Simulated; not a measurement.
# C on LuSe (111), part 3 of 4

Aim: for LuSe, cut and relax a (111) slab, then compare the adsorption sites of C.

DFT PBE, scalar-relativistic, plane waves, PAW.

## 6. Start: C, hollow (nearest Se)

Contents of input.yaml:

```yaml
crystal:
  lattice:
    - [3.9872914198, 0.0, 0.0]
    - [-1.9936457099, 3.4530956618, 0.0]
    - [0.0, 0.0, 27.1390245285]
  atoms:
    - { symbol: Lu, position: [0.3333333333, 0.6666666667, 0.3132021194] }
    - { symbol: Se, position: [0.6666666667, 0.3333333333, 0.3731823484] }
    - { symbol: Lu, position: [0.0, 0.0, 0.4331625773] }
    - { symbol: Se, position: [0.3333333333, 0.6666666667, 0.496271283] }
    - { symbol: Lu, position: [0.6666666667, 0.3333333333, 0.5647703856] }
    - { symbol: Se, position: [0.0, 0.0, 0.6167041968] }
    - { symbol: C, position: [0.3333333333, 0.6666666667, 0.6122825199] }
basis:
  ecutwfc: 420
kpoints:
  mp_grid: { grid: [9, 9, 1] }
hamiltonian:
  xc: pbe
scf:
  occupations: { method: gaussian, width: 0.1 }
output:
  forces: true
  eigenvalues: true
relax:
  adjacent_minimum: "off"
  f_tol: 0.03
  max_steps: 70
  constraints: [{ sites: [0, 1, 2] }]
efield:
  axis: 3
  dipole_correction: true
  ramp_width: 0.04
```

Run with:

```
> dft run input.yaml --threads 4 --pin off --max-ram 10240MiB --backend cpu --events-out ev --progress --plain --runs-dir out
```

Output:

```text
Warning: RAYON_NUM_THREADS=4 ignored (pool sized by the plan → 4); use --threads N
Engine: dft, aarch64-unknown-linux-gnu
Pseudopotentials: kind: paw
Pseudopotential: Lu, paw, valence charge 25, recommended cutoff 420 eV (normal), Lu.paw
Pseudopotential: Se, paw, valence charge 16, recommended cutoff 420 eV (normal), Se.paw
Pseudopotential: C, paw, valence charge 4, recommended cutoff 420 eV (normal), C.paw
Functional definition: PBE
  parameter kappa = 0.804
  parameter beta = 0.06672455060314922
  exchange = pbe_x(kappa = kappa, mu = beta*pi^2/3)
  correlation = pbe_c(beta = beta)
Crystal: 7 atoms, lattice volume = 373.664 Å³
Basis set: ecut = 420 eV, 7363 PW (Γ), exchange–correlation on 54×54×384 points (8 copies of the dense FFT grid, shifted against one another)
Bands: 77, of which v1, the nominal top of the filled ones, is band 64 counted from 1 (63 counted from 0)
Symmetry: 6 space group operations
Space group: P3m1 (ITA 156), of the structure as read, at distance tolerance 7.2e-5 Å
k-points: 12 of 81 (time reversal used)
Non-local potential: Lu, projectors of the file, l = 0: 3, l = 1: 2, l = 2: 2, l = 3: 3
Non-local potential: Se, projectors of the file, l = 0: 2, l = 1: 2, l = 2: 3, l = 3: 1
Non-local potential: C, projectors of the file, l = 0: 2, l = 1: 2, l = 2: 1
PAW form: soft (Blöchl's): semilocal exchange-correlation on the pseudo side does not see the compensation charge
PAW one-centre angular grid: Lu, 590 points (default); XC on 64 Gauss nodes
PAW one-centre angular grid: Se, 590 points (default); XC on 64 Gauss nodes
PAW one-centre angular grid: C, 110 points (default); XC on 64 Gauss nodes
Initial density: superposition of atomic densities (neutral atoms: chi_scale 0, normalization atom), corrected by the library's trained network
Initial wavefunctions: pseudopotential atomic-orbital guess
Functional: x = pbe(κ = 0.804, μ = 0.2195149727645171), c = pbe(β = 0.06672455060314922)
SCF iter   1: F=—  HF=-60858.017693 eV  |F-HF|=—  |Δ(HF+E_count)|=         —  Δρ=8.96e-3  dr2=1.14e1  ethr=1.77e-3  p=-0.035 e·Å  D=-1.69e-2 V/Å  ΔV_dip=0.46 eV  dr2_dipole=5.48e0  V_vac-E_F(+/−)=4.48/4.02 eV  ⟨swp⟩=7.6  Hψ=4315  notcnv=0
efield: sawtooth ramp at fractional position 0.9450 (placed from the atoms, in the widest stretch of the axis that holds none; the zero of the levels goes with the place), width 0.0400; the density the first Hamiltonian is built on has a dipole p = -0.035 e·Å; the dipole correction subtracts the counter field D = -1.69e-2 V/Å, which shifts the + side's vacuum level by +0.46 eV against the − side's; the planar-averaged density in the ramp window peaks in size at 1.6e-5 e/Å³
preconditioner: auto → LDOS  [metal: Δε(μ)=0.056 eV  Ē_g=8.377 eV  σ=0.100 eV  W_gap=0.31  n_scr=84 (ndim 8)  ℏωp=16.4 eV  f_vac=0.570  D(μ)=4.18/eV (n_scr^D=12)  β→1.0]
SCF iter   2: F=—  HF=-60857.816675 eV  |F-HF|=—  |Δ(HF+E_count)|=   2.01e-1  Δρ=4.52e-3  dr2=4.51e-1  ethr=1.77e-3  p=-0.132 e·Å  D=-6.38e-2 V/Å  ΔV_dip=1.73 eV  dr2_dipole=2.70e-1  V_vac-E_F(+/−)=5.36/3.63 eV  ⟨swp⟩=2.9  Hψ=1218  notcnv=0  defer=68
SCF iter   3: F=—  HF=-60857.790556 eV  |F-HF|=—  |Δ(HF+E_count)|=   2.61e-2  Δρ=1.20e-3  dr2=4.69e-2  ethr=3.55e-4  p=-0.098 e·Å  D=-4.75e-2 V/Å  ΔV_dip=1.29 eV  dr2_dipole=2.29e-2  V_vac-E_F(+/−)=5.04/3.75 eV  ⟨swp⟩=3.3  Hψ=1569  notcnv=0  defer=62
SCF iter   4: F=—  HF=-60857.789376 eV  |F-HF|=—  |Δ(HF+E_count)|=   1.18e-3  Δρ=7.04e-4  dr2=8.78e-3  ethr=3.69e-5  p=-0.096 e·Å  D=-4.66e-2 V/Å  ΔV_dip=1.26 eV  dr2_dipole=4.17e-3  V_vac-E_F(+/−)=5.06/3.79 eV  ⟨swp⟩=2.0  Hψ=1510  notcnv=0  defer=62
SCF iter   5: F=—  HF=-60857.787663 eV  |F-HF|=—  |Δ(HF+E_count)|=   1.71e-3  Δρ=2.35e-4  dr2=1.40e-3  ethr=6.92e-6  p=-0.095 e·Å  D=-4.59e-2 V/Å  ΔV_dip=1.25 eV  dr2_dipole=4.30e-4  V_vac-E_F(+/−)=5.05/3.80 eV  ⟨swp⟩=2.2  Hψ=1438  notcnv=0  defer=57
SCF iter   6: F=—  HF=-60857.787563 eV  |F-HF|=—  |Δ(HF+E_count)|=   1.00e-4  Δρ=1.02e-4  dr2=2.12e-4  ethr=1.10e-6  p=-0.093 e·Å  D=-4.50e-2 V/Å  ΔV_dip=1.22 eV  dr2_dipole=1.22e-5  V_vac-E_F(+/−)=5.04/3.82 eV  ⟨swp⟩=2.0  Hψ=1223  notcnv=0  defer=57
SCF iter   7: F=-60857.787551 eV  HF=-60857.787563 eV  |F-HF|=1.20e-5  |Δ(HF+E_count)|=   4.41e-7  Δρ=4.01e-5  dr2=1.63e-5  ethr=1.77e-8  p=-0.092 e·Å  D=-4.48e-2 V/Å  ΔV_dip=1.21 eV  dr2_dipole=1.02e-7  V_vac-E_F(+/−)=5.04/3.83 eV  ⟨swp⟩=14.1  Hψ=6721  notcnv=0
SCF 1 converged in 7 iterations: F = -60857.787551 eV  dr2 = 1.63e-5
relax step   1: F+E_penalty+E_count = -60857.78755147 eV  Δ(F+E_penalty+E_count) = +0.000e0 eV  max|allowed force component| = 2.215e0 eV/Å  Δτ_max = 0.0000 Å  (7 SCF iters, dr2 threshold 2.25e-5 eV, accepted)
[... from here on, the SCF cycles and remarks between the steps are left out ...]
relax step   2: F+E_penalty+E_count = -60858.18773819 eV  Δ(F+E_penalty+E_count) = -4.002e-1 eV  max|allowed force component| = 9.279e-1 eV/Å  Δτ_max = 0.1949 Å  (6 SCF iters, dr2 threshold 1.00e-4 eV, accepted)
relax step   3: F+E_penalty+E_count = -60858.28062393 eV  Δ(F+E_penalty+E_count) = -9.289e-2 eV  max|allowed force component| = 5.872e-1 eV/Å  Δτ_max = 0.1992 Å  (6 SCF iters, dr2 threshold 5.38e-5 eV, accepted)
relax step   4: F+E_penalty+E_count = -60858.36673945 eV  Δ(F+E_penalty+E_count) = -8.612e-2 eV  max|allowed force component| = 1.485e-1 eV/Å  Δτ_max = 0.1931 Å  (6 SCF iters, dr2 threshold 6.05e-5 eV, accepted)
relax step   5: F+E_penalty+E_count = -60858.37540545 eV  Δ(F+E_penalty+E_count) = -8.666e-3 eV  max|allowed force component| = 6.263e-2 eV/Å  Δτ_max = 0.0795 Å  (7 SCF iters, dr2 threshold 1.41e-6 eV, accepted)
relax step   6: F+E_penalty+E_count = -60858.37606884 eV  Δ(F+E_penalty+E_count) = -6.634e-4 eV  max|allowed force component| = 4.544e-2 eV/Å  Δτ_max = 0.0221 Å  (7 SCF iters, accepted)
relax step   7: F+E_penalty+E_count = -60858.37618372 eV  Δ(F+E_penalty+E_count) = -1.149e-4 eV  max|allowed force component| = 3.114e-2 eV/Å  Δτ_max = 0.0160 Å  (6 SCF iters, accepted)
relax step   8: F+E_penalty+E_count = -60858.37631067 eV  Δ(F+E_penalty+E_count) = -1.269e-4 eV  max|allowed force component| = 1.527e-3 eV/Å  Δτ_max = 0.0052 Å  (6 SCF iters, accepted)
SCF converged after 6 iterations
Free energy (F): -60858.376311 eV
Harris-Foulkes:  -60858.376311 eV  (|F-HF|=4.31e-9)
Internal energy: -60858.352528 eV  (E = F + TS)
E sigma→0 (E₀):  -60858.364419 eV
Entropy (-TS):   -0.023782 eV (-3.397 meV/atom)
Fermi energy:    3.048181 eV
Dipole field:    D = -0.030871 V/Å  (p = -0.063748 e·Å, saw-weighted, corrected)
Work function:   Φ+ = 4.6842 eV   Φ− = 3.8464 eV
Levels:          The Fermi level and band energies are counted from a zero that moves with the ramp; work functions are not
--- Per-component energies (eV) ---
  E_band       = -2348.323677
  E_kinetic    = 1688.100852
  E_local      = -202988.407602  (includes V_loc(G=0)·N_el)
  E_nonlocal   = -30.124795
  E_hartree    = 99197.677136
  E_xc         = -1013.331619
  E_vxc        = -1126.521262  (∫ρ·V_xc dr)
  E_paw        = -27953.150624  (= ΣΔE_a)
  E_vpaw       = 1712.806493  (= ΣTr[D̂ρ^β])
  E_aug_tail   = -0.001623  (compensation charges beyond the density's cutoff)
  E_efield     = 0.000984  (sawtooth field / dipole correction)
  E_vefield    = 0.475541  (∫n·V_field dr)
  E_ewald      = 70240.884763
  E_smearing   = -0.023782  (= −TS)
  E_closure    = 0.000000  (closes the sum)
  Σ components = -60858.376311   (vs F -60858.376311, Δ=0.00e0)
--- Forces (eV/Å), atoms counted from 1 ---
  atom   1  Lu    -0.00000000     0.00000000    -0.20132690
  atom   2  Se     0.00000000    -0.00000000     0.23934419
  atom   3  Lu     0.00000000    -0.00000000    -0.03631492
  atom   4  Se     0.00000000     0.00000000    -0.00132543
  atom   5  Lu     0.00000000     0.00000000    -0.00023933
  atom   6  Se     0.00000000    -0.00000000    -0.00152735
  atom   7  C     -0.00000000     0.00000000     0.00139975
  max |Σ_I F_I| component: 1.00e-5 eV/Å
--- Band table (eV; the first three rows and the last of 12) ---
  k-point 0: bands = ["-54.4206", "-54.1779", "-53.6658", "-46.0053", "-46.0053", "-45.9934", "-45.9934", "-45.9915", "-45.6097", "-45.6097", "-45.4951", "-45.4951", "-45.4512", "-45.2973", "-45.2973", "-45.2944", "-45.2850", "-45.2850", "-25.2118", "-24.9836", "-24.9836", "-24.9137", "-24.8420", "-24.8420", "-24.4539", "-24.2876", "-24.2876", "-11.9517", "-11.7287", "-10.8991", "-4.8975", "-3.4526", "-3.1864", "-3.1864", "-3.1485", "-3.1485", "-3.1459", "-3.0882", "-3.0406", "-2.9781", "-2.9781", "-2.9435", "-2.9275", "-2.9196", "-2.9196", "-2.9033", "-2.5080", "-2.5080", "-2.4590", "-2.4274", "-2.4274", "-2.3862", "-2.3725", "-1.2580", "-1.1112", "-1.1112", "-0.9203", "-0.9203", "-0.1426", "0.4886", "0.4886", "1.8334", "2.5678", "2.5678", "2.9167", "3.5058", "3.8761", "3.8761", "4.1605", "4.7932", "4.7932", "5.2895", "5.3826", "5.3826", "5.4420", "6.2669", "6.2669"]
[... 3 lines left out ...]
--- Relaxed structure (8 steps of the walk, 8 accepted, 0 SCFs on fresh bases) ---
  F+E_penalty+E_count = -60858.37631067 eV   max|allowed force component| = 1.527e-3 eV/Å
  atoms:
    - { symbol: Lu, position: [0.3333333333333333, 0.6666666666666666, 0.3132021193999999] }
    - { symbol: Se, position: [0.6666666666666667, 0.33333333333333326, 0.3731823484] }
    - { symbol: Lu, position: [5.286776307661902e-18, -9.251858538569898e-17, 0.43316257729999996] }
    - { symbol: Se, position: [0.3333333333333333, 0.6666666666666666, 0.4949746454052138] }
    - { symbol: Lu, position: [0.6666666666666667, 0.33333333333333326, 0.5755346294925483] }
    - { symbol: Se, position: [5.286776307661902e-18, -9.2518585385699e-17, 0.6384370386830397] }
    - { symbol: C, position: [0.3333333333333333, 0.6666666666666666, 0.6153291558511045] }
```

It took 69 s on 4 threads of Arm Neoverse V2, shared host; peak memory 1.1 GiB.

The steps of the relaxation:

| step | E - E(step 1) (eV/cell) | largest force component (eV/Å) |
| --- | --- | --- |
| 1 | 0.0000 | 2.2155 |
| 2 | -0.4002 | 0.9279 |
| 3 | -0.4931 | 0.5872 |
| 4 | -0.5792 | 0.1485 |
| 5 | -0.5879 | 0.0626 |
| 6 | -0.5885 | 0.0454 |
| 7 | -0.5886 | 0.0311 |
| 8 | -0.5888 | 0.0015 |

Step 1 is the start.

Read from this run: work function 4.68 eV (top face), 3.85 eV (bottom face); dipole along +c -0.064 e·Å per cell.

Plane-averaged electrostatic potential energy of an electron across the slab, counted from the Fermi level:

z (Å), V (eV) and a bar:
```
     2.54       3.85 #############################
     2.83       3.85 #############################
     3.39       3.85 #############################
     3.68       3.84 #############################
     4.24       3.84 #############################
     4.52       3.84 #############################
     5.09       3.81 #############################
     5.37       3.78 ############################
     5.94       3.61 ############################
     6.22       3.43 ############################
     6.78       2.58 ##########################
     7.07       1.72 #########################
     7.63      -2.16 ##################
     7.92      -6.43 ###########
     8.48     -12.92 
     8.76     -11.60 ##
     9.33      -5.71 ############
     9.61      -5.06 #############
    10.18      -4.46 ##############
    10.46      -4.77 ##############
    11.03      -6.36 ###########
    11.31      -9.58 ######
    11.87     -12.91 
    12.16     -10.00 #####
    12.72      -4.67 ##############
    13.00      -4.21 ###############
    13.57      -3.28 ################
    13.85      -2.99 #################
    14.42      -1.07 ####################
    14.70      -2.21 ##################
    15.27      -9.97 #####
    15.55     -12.40 #
    16.11      -9.30 ######
    16.40      -8.75 #######
    16.96      -8.35 ########
    17.24      -5.04 #############
    17.81      -1.56 ###################
    18.09       0.63 #######################
    18.66       3.98 #############################
    18.94       4.39 #############################
    19.51       4.63 ##############################
    19.79       4.66 ##############################
    20.35       4.68 ##############################
    20.64       4.68 ##############################
    21.20       4.68 ##############################
    21.49       4.68 ##############################
    22.05       4.68 ##############################
    22.33       4.68 ##############################
    22.90       4.68 ##############################
    23.18       4.68 ##############################
```

## 7. A further run, with the input changed

Contents of input.yaml:

```yaml
crystal:
  lattice:
    - [3.9872914198, 0.0, 0.0]
    - [-1.9936457099, 3.4530956618, 0.0]
    - [0.0, 0.0, 27.1390245285]
  atoms:
    - { symbol: Lu, position: [0.3333333333, 0.6666666667, 0.3132021194] }
    - { symbol: Se, position: [0.6666666667, 0.3333333333, 0.3731823484] }
    - { symbol: Lu, position: [0.0, 0.0, 0.4331625773] }
    - { symbol: Se, position: [0.3333333333, 0.6666666667, 0.4949746454] }
    - { symbol: Lu, position: [0.6666666667, 0.3333333333, 0.5755346295] }
    - { symbol: Se, position: [0.0, 0.0, 0.6384370387] }
    - { symbol: C, position: [0.3333333333, 0.6666666667, 0.6153291559] }
basis:
  ecutwfc: "40 Ry/bohr"
kpoints:
  mp_grid: { grid: [9, 9, 1] }
hamiltonian:
  xc: pbe
scf:
  occupations: { method: gaussian, width: 0.1 }
  max_iter: 60
output:
  forces: true
  eigenvalues: true
efield:
  axis: 3
  dipole_correction: true
  ramp_width: 0.04
```

Run with:

```
> dft run input.yaml --threads 4 --pin off --max-ram 10240MiB --backend cpu --events-out ev --progress --plain --runs-dir out
```

Output:

```text
Error: YAML parse error: error: line 15 column 12: unknown unit factor `Ry/bohr`
  --> <input>:15:12
   |
13 |     - { symbol: C, position: [0.3333333333, 0.6666666667, 0.6153291559] }
14 | basis:
15 |   ecutwfc: "40 Ry/bohr"
   |            ^ unknown unit factor `Ry/bohr`
16 | kpoints:
17 |   mp_grid: { grid: [9, 9, 1] }
   |
```

Run time: 0.02 s. Hardware: 4 threads of Arm Neoverse V2, shared host; peak memory 0.021 GiB.

## 8. Why it ended so

Nothing was computed: the input was turned down at the start. It says: «line 15 column 12: unknown unit factor `Ry/bohr`»

The suspect setting: basis.ecutwfc is 40 Ry/bohr. The trouble is the unit typed with the number.

The cure: set basis.ecutwfc to 420.

[end of part 3 of 4]
